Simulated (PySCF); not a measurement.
# Al2H4Se (SMILES [AlH2][AlH][SeH]): levels of theory compared

Aim: a comparison of 6 runs (HF/def2-SVP, SVWN5/6-31G, B3LYP/6-31G*, PBE0/def2-SVP, TPSS/aug-cc-pVDZ, B3LYP/cc-pVTZ) of Al2H4Se. The job is set up through a Python script.

Program for the calculation: PySCF 2.14.0.

**1. Starting point**

Al2H4Se: 7 atoms, total charge 0, spin state singlet. As SMILES, `[AlH2][AlH][SeH]`. The coordinates come from a PBE0-D4/def2-TZVP relaxation. This is one conformer, not always the lowest.

Bond lengths: Al1–Al2 2.584 Å, Al2–Se3 2.331 Å, Al1–H4 1.593 Å, Al1–H5 1.593 Å, Al2–H6 1.591 Å, Se3–H7 1.469 Å. Angles: Al1–Al2–Se3 117.0°, Al1–Al2–H6 127.9°, Se3–Al2–H6 115.1°, Al2–Al1–H4 121.5°, Al2–Al1–H5 121.4°, Al2–Se3–H7 93.6°, H4–Al1–H5 117.1°.

**2. Energy and gradient at HF/def2-SVP (run 1)**

geometry.xyz reads:

```xyz
7
Al2H4Se
Al    -1.578100     0.539600    -0.900300
Al     0.683400     0.231600     0.310300
Se     1.280700    -1.943000     0.899300
H     -1.688000     0.476100    -2.487900
H     -2.924300     0.803000    -0.090900
H      1.737000     1.353100     0.713600
H      2.550600    -1.528300     1.510400
```

job.py reads:

```python
from pyscf import gto, scf

molecule = gto.M(
    atom='geometry.xyz',
    basis='def2-svp',
    spin=0,
    verbose=4,
    max_memory=1860,
    charge=0,
)

mf = scf.RHF(molecule)
mf.conv_tol = 1e-10
mf.kernel()
if not mf.converged:
    mf = mf.newton().run(mf.mo_coeff, mf.mo_occ)

etot = mf.e_tot
print('E = %.10f Eh' % etot)
grad = mf.nuc_grad_method().kernel()
mf.analyze()
```

Started as:

```sh
$ OMP_NUM_THREADS=1 python job.py
```

What it wrote:

```text
PySCF version 2.14.0

[... 82 lines left out ...]
Two-electron Energy =                 1372.269024688315994
[... 10 lines left out ...]
MO #7   energy= -54.2208290581401  occ= 2
[... 8 lines left out ...]
MO #16  energy= -3.21985173528536  occ= 2
[... 8 lines left out ...]
MO #25  energy= -0.899568638883275 occ= 2
[... 8 lines left out ...]
MO #34  energy= 0.0336650296843684 occ= 0
[... 8 lines left out ...]
MO #43  energy= 0.361162440963232  occ= 0
[... 8 lines left out ...]
MO #52  energy= 0.58759229925667   occ= 0
[... 8 lines left out ...]
MO #61  energy= 0.747381662267567  occ= 0
[... 8 lines left out ...]
MO #70  energy= 1.11890408269091   occ= 0
[... 8 lines left out ...]
MO #79  energy= 1.9472946184274    occ= 0
[... 8 lines left out ...]
MO #88  energy= 3.78284859853892   occ= 0
[... 59 lines left out ...]
pop of  2 Se 3dx2-y2      1.99997
pop of  2 Se 4dxy         0.00486
pop of  2 Se 4dyz         0.00471
pop of  2 Se 4dz^2        0.00278
pop of  2 Se 4dxz         0.00259
pop of  2 Se 4dx2-y2      0.00705
pop of  2 Se 5dxy         0.00008
pop of  2 Se 5dyz         0.00003
pop of  2 Se 5dz^2        0.00001
pop of  2 Se 5dxz         0.00016
pop of  2 Se 5dx2-y2      0.00024
pop of  3 H 1s            1.17127
pop of  3 H 2s            0.00046
pop of  3 H 2px           0.00010
pop of  3 H 2py           0.00001
pop of  3 H 2pz           0.00310
pop of  4 H 1s            1.17133
pop of  4 H 2s            0.00047
pop of  4 H 2px           0.00228
pop of  4 H 2py           0.00009
pop of  4 H 2pz           0.00085
pop of  5 H 1s            1.16438
pop of  5 H 2s            0.00038
pop of  5 H 2px           0.00144
pop of  5 H 2py           0.00150
pop of  5 H 2pz           0.00024
pop of  6 H 1s            0.94389
pop of  6 H 2s            0.00589
pop of  6 H 2px           0.00386
pop of  6 H 2py           0.00058
pop of  6 H 2pz           0.00128
 ** Mulliken atomic charges  **
charge of    0Al =      0.37556
charge of    1Al =      0.35768
charge of    2Se =     -0.25984
charge of    3H =     -0.17494
charge of    4H =     -0.17501
charge of    5H =     -0.16794
charge of    6H =      0.04450
Dipole moment(X, Y, Z, Debye):  0.21535,  1.22527, -0.04682
```

It took 7.8 s on 1 thread of Intel Xeon at 2.70GHz, shared host; peak memory 0.18 GiB.

**3. Energy and gradient at SVWN5/6-31G (run 2)**

Edit geometry.xyz of step 2 so:

```diff
@@ -1,3 +1,3 @@
 7
-Al2H4Se
+
 Al    -1.578100     0.539600    -0.900300
```

run.py reads:

```python
import pyscf.grad
from pyscf import gto, dft

mol = gto.Mole()
mol.atom = 'geometry.xyz'
mol.spin = 0
mol.verbose = 3
mol.basis = '6-31g'
mol.max_memory = 1860
mol.build()

mf = dft.RKS(mol)
mf.xc = 'svwn'
mf.conv_tol = 1e-10
mf.grids.level = 5
mf.kernel()
if not mf.converged:
    mf = mf.newton().run(mf.mo_coeff, mf.mo_occ)

energy = mf.e_tot
print('E = %.10f Eh' % energy)
grad = mf.Gradients().kernel()
dip = mf.dip_moment()
pop, q = mf.mulliken_pop()
```

Started as:

```sh
$ OMP_NUM_THREADS=1 python run.py
```

What it wrote:

```text
converged SCF energy = -2882.82618783619
E = -2882.8261878362 Eh
--------------- RKS gradients ---------------
         x                y                z
0 Al    -0.0108985247     0.0017684611    -0.0058615963
1 Al     0.0135919482    -0.0037277754     0.0075268091
2 Se     0.0076394170     0.0096811548     0.0027380300
3 H     0.0007019311     0.0001651170     0.0081154074
4 H     0.0069433145    -0.0014804535    -0.0039860494
5 H    -0.0059833478    -0.0046667827    -0.0025122120
6 H    -0.0119966944    -0.0017379895    -0.0060239525
----------------------------------------------
Dipole moment(X, Y, Z, Debye):  0.38941,  1.19142,  0.05057
 ** Mulliken pop  **
pop of  0 Al 1s           1.99971
pop of  0 Al 2s           1.99580
pop of  0 Al 3s           1.02738
pop of  0 Al 4s           0.23163
pop of  0 Al 2px          1.98635
pop of  0 Al 2py          1.98146
pop of  0 Al 2pz          1.98699
pop of  0 Al 3px          0.60343
pop of  0 Al 3py          0.04464
pop of  0 Al 3pz          0.62019
pop of  0 Al 4px          0.10964
pop of  0 Al 4py          0.00568
pop of  0 Al 4pz          0.12590
pop of  1 Al 1s           1.99970
pop of  1 Al 2s           1.99580
pop of  1 Al 3s           1.03379
pop of  1 Al 4s           0.23452
pop of  1 Al 2px          1.98553
pop of  1 Al 2py          1.98532
pop of  1 Al 2pz          1.98323
pop of  1 Al 3px          0.55367
pop of  1 Al 3py          0.51474
pop of  1 Al 3pz          0.26676
pop of  1 Al 4px          0.17350
pop of  1 Al 4py          0.02033
pop of  1 Al 4pz          0.09980
pop of  2 Se 1s           1.99997
pop of  2 Se 2s           1.99937
pop of  2 Se 3s           1.99817
pop of  2 Se 4s           1.61503
pop of  2 Se 5s           0.30752
pop of  2 Se 2px          1.99966
pop of  2 Se 2py          1.99969
pop of  2 Se 2pz          1.99970
pop of  2 Se 3px          1.99197
pop of  2 Se 3py          1.99275
pop of  2 Se 3pz          1.99318
pop of  2 Se 4px          0.97779
pop of  2 Se 4py          1.10821
pop of  2 Se 4pz          1.13069
pop of  2 Se 5px          0.21992
pop of  2 Se 5py          0.34990
pop of  2 Se 5pz          0.49790
pop of  2 Se 3dxy         1.38537
pop of  2 Se 3dyz         1.38665
pop of  2 Se 3dz^2        1.38647
pop of  2 Se 3dxz         1.38561
pop of  2 Se 3dx2-y2      1.38504
pop of  2 Se 4dxy         0.61406
pop of  2 Se 4dyz         0.61302
pop of  2 Se 4dz^2        0.61298
pop of  2 Se 4dxz         0.61350
pop of  2 Se 4dx2-y2      0.61411
pop of  3 H 1s            0.46078
pop of  3 H 2s            0.64466
pop of  4 H 1s            0.46077
pop of  4 H 2s            0.64472
pop of  5 H 1s            0.46019
pop of  5 H 2s            0.62556
pop of  6 H 1s            0.46796
pop of  6 H 2s            0.49167
 ** Mulliken atomic charges  **
charge of    0Al =      0.28121
charge of    1Al =      0.15331
charge of    2Se =     -0.17822
charge of    3H =     -0.10544
charge of    4H =     -0.10549
charge of    5H =     -0.08575
charge of    6H =      0.04037
```

It took 17 s on 1 thread of Intel Xeon at 2.70GHz, shared host; peak memory 0.34 GiB.

Runs 3 to 5 aren't shown in full; the table further down has their settings and results.

**4. Energy and gradient at B3LYP/cc-pVTZ (run 6)**

job.py reads:

```python
from pyscf import gto, dft

mol = gto.M(
    atom=[
    ('Al', (-1.578100, 0.539600, -0.900300)),
    ('Al', (0.683400, 0.231600, 0.310300)),
    ('Se', (1.280700, -1.943000, 0.899300)),
    ('H', (-1.688000, 0.476100, -2.487900)),
    ('H', (-2.924300, 0.803000, -0.090900)),
    ('H', (1.737000, 1.353100, 0.713600)),
    ('H', (2.550600, -1.528300, 1.510400)),
],
    basis='cc-pvtz',
    max_memory=1860,
    verbose=4,
)

mf = dft.RKS(mol)
mf.xc = 'b3lyp'
mf.grids.level = 5
mf.conv_tol = 1e-10
mf.kernel()
if not mf.converged:
    mf = mf.newton().run(mf.mo_coeff, mf.mo_occ)

e_final = mf.e_tot
print('E = %.10f Eh' % e_final)
grad = mf.nuc_grad_method().kernel()
dip = mf.dip_moment()
pop, q = mf.mulliken_pop()
```

Started as:

```sh
$ OMP_NUM_THREADS=1 python job.py
```

What it wrote:

```text
PySCF version 2.14.0

[... 75 lines left out ...]
converged SCF energy = -2888.97411346343
[... 15 lines left out ...]
Dipole moment(X, Y, Z, Debye):  0.16928,  0.83471, -0.02058
[... 136 lines left out ...]
pop of  4 H 3dyz          0.00001
pop of  4 H 3dz^2         0.00008
pop of  4 H 3dxz          0.00022
pop of  4 H 3dx2-y2       0.00012
pop of  5 H 1s            0.24110
pop of  5 H 2s            0.51943
pop of  5 H 3s            0.35174
pop of  5 H 2px           0.00068
pop of  5 H 2py           0.00075
pop of  5 H 2pz           0.00012
pop of  5 H 3px           0.00288
pop of  5 H 3py           0.00294
pop of  5 H 3pz           0.00084
pop of  5 H 3dxy          0.00024
pop of  5 H 3dyz          0.00005
pop of  5 H 3dz^2         0.00006
pop of  5 H 3dxz          0.00004
pop of  5 H 3dx2-y2       0.00008
pop of  6 H 1s            0.23446
pop of  6 H 2s            0.49375
pop of  6 H 3s            0.16886
pop of  6 H 2px           0.00336
pop of  6 H 2py           0.00107
pop of  6 H 2pz           0.00147
pop of  6 H 3px           0.01337
pop of  6 H 3py           0.01186
pop of  6 H 3pz           0.01357
pop of  6 H 3dxy          0.00051
pop of  6 H 3dyz          0.00015
pop of  6 H 3dz^2         0.00030
pop of  6 H 3dxz          0.00059
pop of  6 H 3dx2-y2       0.00048
 ** Mulliken atomic charges  **
charge of    0Al =      0.26023
charge of    1Al =      0.24048
charge of    2Se =     -0.19372
charge of    3H =     -0.12110
charge of    4H =     -0.12116
charge of    5H =     -0.12094
charge of    6H =      0.05620
```

Run time: 2.1 min. Hardware: 1 thread of Intel Xeon at 2.70GHz, shared host; peak memory 2.1 GiB.

**5. The series**

```
run                               level  integration grid   energy (Eh)  dipole moment (D)  HOMO energy (eV)  LUMO energy (eV)  wall time
  1                         HF/def2-SVP                 –  -2885.576094               1.24             -9.49              0.44      7.8 s
  2                         SVWN5/6-31G                 5  -2882.826188               1.25             -6.26             -3.20       17 s
  3  B3LYP/6-31G* (spherical functions)                 5  -2888.574098               1.03             -6.90             -2.40       41 s
  4                       PBE0/def2-SVP                 5  -2887.859368               0.89             -7.16             -2.31       33 s
  5                    TPSS/aug-cc-pVDZ                 5  -2888.781934               0.75             -6.28             -2.88    1.7 min
  6                       B3LYP/cc-pVTZ                 5  -2888.974113               0.85             -6.94             -2.47    2.1 min
```

**6. Results**

| quantity | value |
| --- | --- |
| run 6: total energy | -2888.97411 Eh |
| run 6: dipole moment | 0.85 D |
| run 6: HOMO energy | -6.94 eV |
| run 6: LUMO energy | -2.47 eV |
| run 6: HOMO–LUMO gap | 4.47 eV |
| run 6: largest force on an atom | 0.207 eV/Å |

**Reading.** The dipole moment (its size) runs from 0.75 D (TPSS/aug-cc-pVDZ) to 1.25 D (SVWN5/6-31G). The two ends differ in method and basis. The HOMO–LUMO gap runs from 3.06 eV (SVWN5/6-31G) to 9.93 eV (HF/def2-SVP). Totals of different functionals can't be ranked against each other. All runs together took 5.5 min, the longest 2.1 min.
